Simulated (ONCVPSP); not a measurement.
# An ONCV potential for cobalt, from input to tests

Do these settings give a usable potential? It is generated, then checked for transferability, scattering, ghosts and hardness.

Program: ONCVPSP 4.0.1.1 (patched build). Reference atom: PBEsol, scalar-relativistic, spherical and spin-unpolarised. All values are calculated.

### Step 1. Starting point

Typed settings, in words:

- element: cobalt (Co, Z = 27)
- type: optimised norm-conserving Vanderbilt (ONCV)
- frozen core: [Ne]
- valence charge: 17
- reference configuration: 3s2 3p6 3d7 4s2
- partial waves: 3s+4s: rc 1.10 bohr, ncon 3, nbas 7, qcut 14.4 1/bohr, 2 projectors; 3p: rc 1.10 bohr, ncon 4, nbas 7, qcut 10.6 1/bohr, 2 projectors, debl 0.6 Ha; 3d: rc 1.15 bohr, ncon 3, nbas 8, qcut 14.2 1/bohr, 2 projectors, debl 2.7 Ha
- local potential: polynomial inside 0.70 bohr (lpopt 4, dvloc0 2 Ha)
- core correction: Teter function, fcfact 1.5, rcfact 1.6

The nodes and maxima of the atom's own shells, from an earlier all-electron run, set the scale for the radii.

All-electron outer shells of the reference configuration (PBEsol, scalar-relativistic, ld1.x):

```csv
shell,level (eV),outermost node (bohr),outermost maximum (bohr)
2p,-769.45,–,0.17
3s,-102.14,0.31,0.66
3p,-65.51,0.28,0.68
3d,-8.23,–,0.66
4s,-5.49,0.96,2.32
4p,-1.25,1.05,3.21
```

### Step 2. Generation

Co.dat

```
# ATOM AND REFERENCE CONFIGURATION
# atsym  z   nc   nv     iexc    psfile
  Co 27.00    3    4  -116133      upf
#
#   n    l    f
    1    0    2.00
    2    0    2.00
    2    1    6.00
    3    0    2.00
    3    1    6.00
    3    2    7.00
    4    0    2.00
#
# PSEUDOPOTENTIAL AND OPTIMIZATION
# lmax
    2
#
#   l,   rc,      ep,       ncon, nbas, qcut
    0    1.10    0.00    3    7   14.40
    1    1.10    0.00    4    7   10.60
    2    1.15    0.00    3    8   14.20
#
# LOCAL POTENTIAL
# lloc, lpopt,  rc(5),   dvloc0
    4    4    0.70    2.00
#
# VANDERBILT-KLEINMAN-BYLANDER PROJECTORs
# l, nproj, debl
    0    2    2.20
    1    2    0.60
    2    2    2.70
#
# MODEL CORE CHARGE
# icmod, fcfact, rcfact
    3    1.50    1.60
#
# LOG DERIVATIVE ANALYSIS
# epsh1, epsh2, depsh
   -5.00    5.00    0.04
#
# OUTPUT GRID
# rlmax, drl
    6.00    0.01
#
# TEST CONFIGURATIONS
# ncnf
    4
# nvcnf
#   n    l    f
    4
    3    0    2.00
    3    1    6.00
    3    2    7.00
    4    0    1.00
#
    4
    3    0    2.00
    3    1    6.00
    3    2    7.00
    4    0    0.00
#
    4
    3    0    2.00
    3    1    6.00
    3    2    6.00
    4    0    0.00
#
    4
    3    0    2.00
    3    1    6.00
    3    2    5.00
    4    0    0.00
#
```

The run is started by

```bash
oncvpsp.x < Co.dat > Co.out
```

What the program wrote to Co.out (without the consistency checks and plot data):

```text
ONCVPSP  (Optimized Norm-Conservinng Vanderbilt PSeudopotential)
scalar-relativistic version 4.0.1.1, modified

#   n    l    f        energy (Ha)
    1    0    2.00    -2.7876397E+02
    2    0    2.00    -3.3003638E+01
    2    1    6.00    -2.8276911E+01
    3    0    2.00    -3.7534896E+00
    3    1    6.00    -2.4074667E+00
    3    2    7.00    -3.0244096E-01
    4    0    2.00    -2.0173199E-01

Reference configufation results
  iterations    31
  all-electron total energy (Ha)   -1.39190198D+03

Begin loop to  construct optimized pseudo wave functions
and semi-local pseudopoentials for all angular momenta

Calculating optimized projector #   1

 for l=   0

    Fraction of norm inside rc  0.871503
    Optimizing pswf for qcut=  14.39 a_B^-1,  ecut= 103.52 Ha
    Residual kinetic energy error=  1.24D-08 Ha

    Energy error per electron        Cutoff
         Ha          eV             Ha
         0.01000     0.27211       49.03
         0.00100     0.02721       62.65
         0.00010     0.00272       74.09
         0.00001     0.00027       83.71

Calculating optimized projector #   2

 for l=   0

    Fraction of norm inside rc  0.029146
    Optimizing pswf for qcut=  14.39 a_B^-1,  ecut= 103.52 Ha
    Residual kinetic energy error=  1.85D-09 Ha

    Energy error per electron        Cutoff
         Ha          eV             Ha
         0.01000     0.27211       32.47
         0.00100     0.02721       49.82
         0.00010     0.00272       63.66
         0.00001     0.00027       75.25

WARNING wellstate: negative energy specified for n= 4 l=  1
WARNING scattering state with energy  0.25000000
WARNING will be used for the first projector

   Wellstate for l =  1  n =  4
     eigenvalue =   0.2500
     asymptotic potential =   0.7500
     half-point radius =  3.2095

Calculating optimized projector #   1

 for l=   1

    Fraction of norm inside rc  0.823008
    Optimizing pswf for qcut=  10.59 a_B^-1,  ecut=  56.10 Ha
    Residual kinetic energy error=  5.30D-07 Ha

    Energy error per electron        Cutoff
         Ha          eV             Ha
         0.01000     0.27211       29.43
         0.00100     0.02721       37.59
         0.00010     0.00272       44.56
         0.00001     0.00027       50.43

Calculating optimized projector #   2

 for l=   1

    Fraction of norm inside rc  0.046552
    Optimizing pswf for qcut=  10.59 a_B^-1,  ecut=  56.10 Ha
    Residual kinetic energy error=  7.33D-07 Ha

    Energy error per electron        Cutoff
         Ha          eV             Ha
         0.01000     0.27211       22.21
         0.00100     0.02721       31.19
         0.00010     0.00272       38.74
         0.00001     0.00027       45.03

   Wellstate for l =  2  n =  5
     eigenvalue =   2.3976
     asymptotic potential =   2.8976
     half-point radius =  3.2033

Calculating optimized projector #   1

 for l=   2

    Fraction of norm inside rc  0.655689
    Optimizing pswf for qcut=  14.20 a_B^-1,  ecut= 100.81 Ha
    Residual kinetic energy error=  5.58D-07 Ha

    Energy error per electron        Cutoff
         Ha          eV             Ha
         0.01000     0.27211       61.12
         0.00100     0.02721       73.10
         0.00010     0.00272       83.22
         0.00001     0.00027       91.06

Calculating optimized projector #   2

 for l=   2

    Fraction of norm inside rc  0.065929
    Optimizing pswf for qcut=  14.20 a_B^-1,  ecut= 100.81 Ha
    Residual kinetic energy error=  6.48D-07 Ha

    Energy error per electron        Cutoff
         Ha          eV             Ha
         0.01000     0.27211       57.31
         0.00100     0.02721       71.93
         0.00010     0.00272       83.20
         0.00001     0.00027       92.01

Construct Vanderbilt / Kleinmman-Bylander projectors

B matrix Hermiticity error, ll=   0
   1   2    3.6865E-04

  Orthonormal projector coefficients  2.1538E+01  2.0231E+00

B matrix Hermiticity error, ll=   1
   1   2    3.1187E-04

  Orthonormal projector coefficients  5.6512E+00  1.3821E+00

B matrix Hermiticity error, ll=   2
   1   2   -2.7376E-04

  Orthonormal projector coefficients -9.4458E+00 -2.1704E+00

Model core correction analysis
  based on d2Exc/dn_idn_j

d2excae - all-electron derivatives

   -4.242668D-02   -3.948250D-02   -2.878122D-02   -1.931440D-03
   -3.948271D-02   -3.791519D-02   -2.842572D-02   -2.343743D-03
   -2.878163D-02   -2.842596D-02   -2.612474D-02   -7.052693D-03
   -1.931393D-03   -2.343608D-03   -7.050975D-03   -3.229030D-02

d2excps - pseudofunction derivatives with no core correction

   -4.382118D-02   -4.147544D-02   -3.242265D-02   -2.053694D-03
   -4.147555D-02   -3.977481D-02   -3.154723D-02   -2.504110D-03
   -3.242299D-02   -3.154745D-02   -2.792294D-02   -7.216656D-03
   -2.053643D-03   -2.503978D-03   -7.214941D-03   -3.229954D-02

rms 2nd derivative error    1.979925E-03

rmatch, rhocmatch    0.3920   51.7647

Teter function model core charge with specified parameters

d2excps - pseudofunction derivatives with core correction

   -4.151570D-02   -3.912404D-02   -3.090976D-02   -1.903510D-03
   -3.912418D-02   -3.732328D-02   -3.007430D-02   -2.348621D-03
   -3.091005D-02   -3.007446D-02   -2.687473D-02   -7.120490D-03
   -1.903448D-03   -2.348477D-03   -7.118772D-03   -3.229001D-02

rms 2nd derivative error    1.015713E-03

Pseudoatom total energy -144.807530

Diagnostic tests using Vanderbilt-Kleinman-Bylander pseudopotentials
  1 or more projectors used as specified by nproj input data

   l    rcore       rmatch      e in        delta e   norm test  slope test

   0   1.1033030   1.1368017  -3.7534896  -0.0000045   1.0001934   1.0001995
   0   1.1033030   1.1368017  -0.2017320   0.0000089   1.0000874   1.0000689

   1   1.1033030   1.1368017  -2.4074667  -0.0000104   1.0001715   1.0001988
   1   1.1033030   1.1368017   0.2500000   0.0000357   1.0003866   1.0003866

   2   1.1504842   1.1854154  -0.3024410  -0.0000212   1.0001012   1.0000804
   2   1.1504842   1.1854154   2.3975590   0.0000073   1.0003421   1.0003421

 Testing for bound ghosts
   n   l    E NL Schr. Eq   E Basis Diag.   E Cutoff

   1   0       -3.753494       -3.753459    155.44
   2   0       -0.201723        0.110841    155.44

   2   1       -2.407477       -2.407272    183.13

   3   2       -0.302462       -0.291058    260.12

 Testing for highly-localized positive-energy ghosts
       l    <radius>/rc     E Basis Diag.   E Cutoff

Test configuration 0

   n   l     f        eae           eps        diff
   1   0  2.0000 -278.76397181
   2   0  2.0000  -33.00363803
   2   1  6.0000  -28.27691133
   3   0  2.0000   -3.75348965   -3.75349411   -4.46D-06
   3   1  6.0000   -2.40746673   -2.40747715   -1.04D-05
   3   2  7.0000   -0.30244096   -0.30246213   -2.12D-05
   4   0  2.0000   -0.20173199   -0.20172310    8.89D-06

    Total energies and differences
      AE_ref= -1.39190198D+03  AE_tst= -1.39190198D+03  dif=  0.00D+00
      PS_ref= -1.44807530D+02  PS_tst= -1.44807530D+02  dif=  1.22D-12
      PSP excitation error= -1.22D-12

Test configuration 1

   n   l     f        eae           eps        diff
   1   0  2.0000 -279.09026526
   2   0  2.0000  -33.32272460
   2   1  6.0000  -28.59660549
   3   0  2.0000   -4.07783580   -4.07771176    1.24D-04
   3   1  6.0000   -2.73232393   -2.73214891    1.75D-04
   3   2  7.0000   -0.62431928   -0.62446573   -1.46D-04
   4   0  1.0000   -0.46887389   -0.46881635    5.75D-05

    Total energies and differences
      AE_ref= -1.39190198D+03  AE_tst= -1.39156955D+03  dif=  3.32D-01
      PS_ref= -1.44807530D+02  PS_tst= -1.44475094D+02  dif=  3.32D-01
      PSP excitation error= -4.32D-06

Test configuration 2

   n   l     f        eae           eps        diff
   1   0  2.0000 -279.46978424
   2   0  2.0000  -33.69111342
   2   1  6.0000  -28.96592460
   3   0  2.0000   -4.45274465   -4.45246916    2.75D-04
   3   1  6.0000   -3.10755214   -3.10714088    4.11D-04
   3   2  7.0000   -0.99352301   -0.99386026   -3.37D-04

    Total energies and differences
      AE_ref= -1.39190198D+03  AE_tst= -1.39095592D+03  dif=  9.46D-01
      PS_ref= -1.44807530D+02  PS_tst= -1.43861388D+02  dif=  9.46D-01
      PSP excitation error= -8.24D-05

Test configuration 3

   n   l     f        eae           eps        diff
   1   0  2.0000 -280.20169538
   2   0  2.0000  -34.44499710
   2   1  6.0000  -29.71778738
   3   0  2.0000   -5.16071009   -5.16101377   -3.04D-04
   3   1  6.0000   -3.80682645   -3.80724522   -4.19D-04
   3   2  6.0000   -1.65852407   -1.65790782    6.16D-04

    Total energies and differences
      AE_ref= -1.39190198D+03  AE_tst= -1.38963893D+03  dif=  2.26D+00
      PS_ref= -1.44807530D+02  PS_tst= -1.42544432D+02  dif=  2.26D+00
      PSP excitation error= -4.21D-05

Test configuration 4

   n   l     f        eae           eps        diff
   1   0  2.0000 -281.05829024
   2   0  2.0000  -35.33036959
   2   1  6.0000  -30.60094420
   3   0  2.0000   -5.96520615   -5.96488941    3.17D-04
   3   1  6.0000   -4.60059764   -4.60087773   -2.80D-04
   3   2  5.0000   -2.42238376   -2.41800089    4.38D-03

    Total energies and differences
      AE_ref= -1.39190198D+03  AE_tst= -1.38760617D+03  dif=  4.30D+00
      PS_ref= -1.44807530D+02  PS_tst= -1.40513767D+02  dif=  4.29D+00
      PSP excitation error=  2.05D-03
```

Wall time 4.4 s (1 thread of Intel Xeon Platinum 8488C, shared host).

The projector energies used in the p channel were -2.407, 0.250 Ha; the program set a typed value aside.

Partial waves on a coarse radial grid (AE all-electron, PS pseudo):

```csv
r (bohr),3d AE,3d PS
0.057,0.0215,0.0038
0.115,0.1107,0.0297
0.172,0.2462,0.0923
0.230,0.4003,0.1991
0.288,0.5473,0.3434
0.345,0.6721,0.5060
0.402,0.7727,0.6694
0.460,0.8499,0.8164
0.518,0.9030,0.9287
0.575,0.9347,0.9987
0.632,0.9496,1.0297
0.690,0.9510,1.0283
0.747,0.9419,1.0047
0.805,0.9247,0.9684
0.862,0.9022,0.9284
0.920,0.8751,0.8881
0.977,0.8459,0.8511
1.035,0.8146,0.8159
1.092,0.7829,0.7830
1.150,0.7504,0.7504
1.208,0.7181,0.7181
1.265,0.6869,0.6868
1.322,0.6564,0.6563
1.380,0.6262,0.6262
1.438,0.5971,0.5971
1.495,0.5696,0.5695
```

Densities times 4π (e/bohr³); a dash where the program caps the true core:

```csv
r (bohr),pseudo valence,true core,model core
0.057,2.149,–,75.63
0.172,12.81,–,61.1
0.288,33.42,255.1,39.29
0.402,52.01,44.3,19.99
0.518,56.39,6.694,7.539
0.632,46.85,1.004,2.022
0.747,32.63,0.1467,0.3161
0.862,20.71,0.02124,0.01551
0.977,12.73,0.003109,0.000663
1.092,7.836,0.0004584,0.001263
1.208,4.879,6.678e-05,7.613e-05
1.322,3.139,1.024e-05,5.191e-05
1.438,2.072,1.543e-06,4.771e-05
```

### Step 3. The configuration tests of the same run

The tests as a table, with energies relative to 3s2 3p6 3d7 4s2.

```csv
valence configuration,charge,ΔE all-electron (eV),error AE − PS (meV)
3s2 3p6 3d7 4s1,+1,9.046,-0.1
3s2 3p6 3d7 4s0,+2,25.744,-2.2
3s2 3p6 3d6 4s0,+3,61.581,-1.1
3s2 3p6 3d5 4s0,+4,116.895,+56
```

### Step 4. Does it scatter like the atom?

Taken from the files of the generation run. The phase is arctan(r·R′/R) of the radial function R, unwrapped, with energies in Ha. A pole is an energy at which the radial function vanishes at the test radius. The pseudo phase is shifted by a multiple of π to meet the all-electron one at the reference energy. Levels narrower than the energy grid can be missing from the poles. The last column is the largest difference on the grid between −0.5 and +0.5 Ha.

| channel | radius (bohr) | reference (Ha) | poles AE | poles PS | window around the reference with phases within 0.05 rad (Ha) | largest difference near zero (rad) |
| --- | --- | --- | --- | --- | --- | --- |
| s | 1.12 | -0.20 | -2.15 | -2.15 | the whole range | 0.000 |
| p | 1.12 | -2.41 | -0.65 | -0.65 | the whole range | 0.000 |
| d | 1.16 | -0.30 | 1.21 | 1.21 | the whole range | 0.000 |

Phases (rad) along the scan:

```csv
E (Ha),s AE,s PS,d AE,d PS
-4.96,-0.422,-0.422,1.175,1.175
-4.48,-0.889,-0.889,1.141,1.141
-4.00,-1.169,-1.169,1.097,1.097
-3.52,-1.335,-1.335,1.039,1.039
-3.04,-1.443,-1.443,0.957,0.958
-2.56,-1.519,-1.519,0.834,0.834
-2.08,-1.578,-1.578,0.631,0.631
-1.60,-1.626,-1.626,0.275,0.275
-1.12,-1.669,-1.669,-0.283,-0.283
-0.64,-1.707,-1.707,-0.824,-0.824
-0.16,-1.745,-1.745,-1.163,-1.163
0.32,-1.784,-1.784,-1.361,-1.361
0.80,-1.825,-1.825,-1.489,-1.489
1.28,-1.871,-1.871,-1.584,-1.584
1.76,-1.924,-1.924,-1.662,-1.662
2.24,-1.988,-1.988,-1.734,-1.734
2.72,-2.068,-2.068,-1.808,-1.808
3.20,-2.173,-2.174,-1.890,-1.890
3.68,-2.318,-2.318,-1.992,-1.992
4.16,-2.520,-2.522,-2.131,-2.130
4.64,-2.800,-2.804,-2.335,-2.333
```

### Step 5. Plane-wave cutoff and ghosts

From the same output: the cutoffs (Ha) at which the residual kinetic energy of the hardest occupied pseudo-wave falls to 1 and 0.1 mHa per electron are 73 Ha and 83 Ha.

The program's own ghost test: no bound ghost flagged; no localised positive-energy state flagged.

Cutoff (Ha) at which the first wave of each channel reaches a given error (Ha per electron):

```csv
error,s,p,d
1.0e-02,49.0,29.4,61.1
3.2e-03,56.1,33.7,67.6
1.0e-03,62.6,37.6,73.1
3.2e-04,68.6,41.2,78.7
1.0e-04,74.1,44.6,83.2
3.2e-05,79.1,47.4,87.3
1.0e-05,83.7,50.4,91.1
```

### Step 6. What came out

```
                                                quantity                         value
  cutoffs for 1 and 0.1 mHa per electron, occupied waves               73 Ha and 83 Ha
                                            bound ghosts                    none found
                                          GHOST(+) flags            none at low energy
                            largest test error (AE − PS)  +56 meV, for 3s2 3p6 3d5 4s0
largest phase difference near zero energy, channels read                     0.000 rad
 rms error of d²Exc/dn², without and with the model core             1.98 and 1.02 mHa
                 projector energies reset by the program           p: -2.407, 0.250 Ha
```

**Reading.** By total energies transferability is fair: the largest error is 56 meV on 116.9 eV, for 3s2 3p6 3d5 4s0. That test lies far up in energy; among those under 40 eV, nearer to bonding, the largest error is 2.2 meV. It counts as very hard, with 73 Ha needed at the looser tolerance. At the looser tolerance the 3d wave is the slowest; 3s needs 63 Ha. The program's ghost test flags no bound state. Near zero energy the phases of the channels with partial waves agree within 0.001 rad. These are tests on the free atom; a crystal test is still owed.
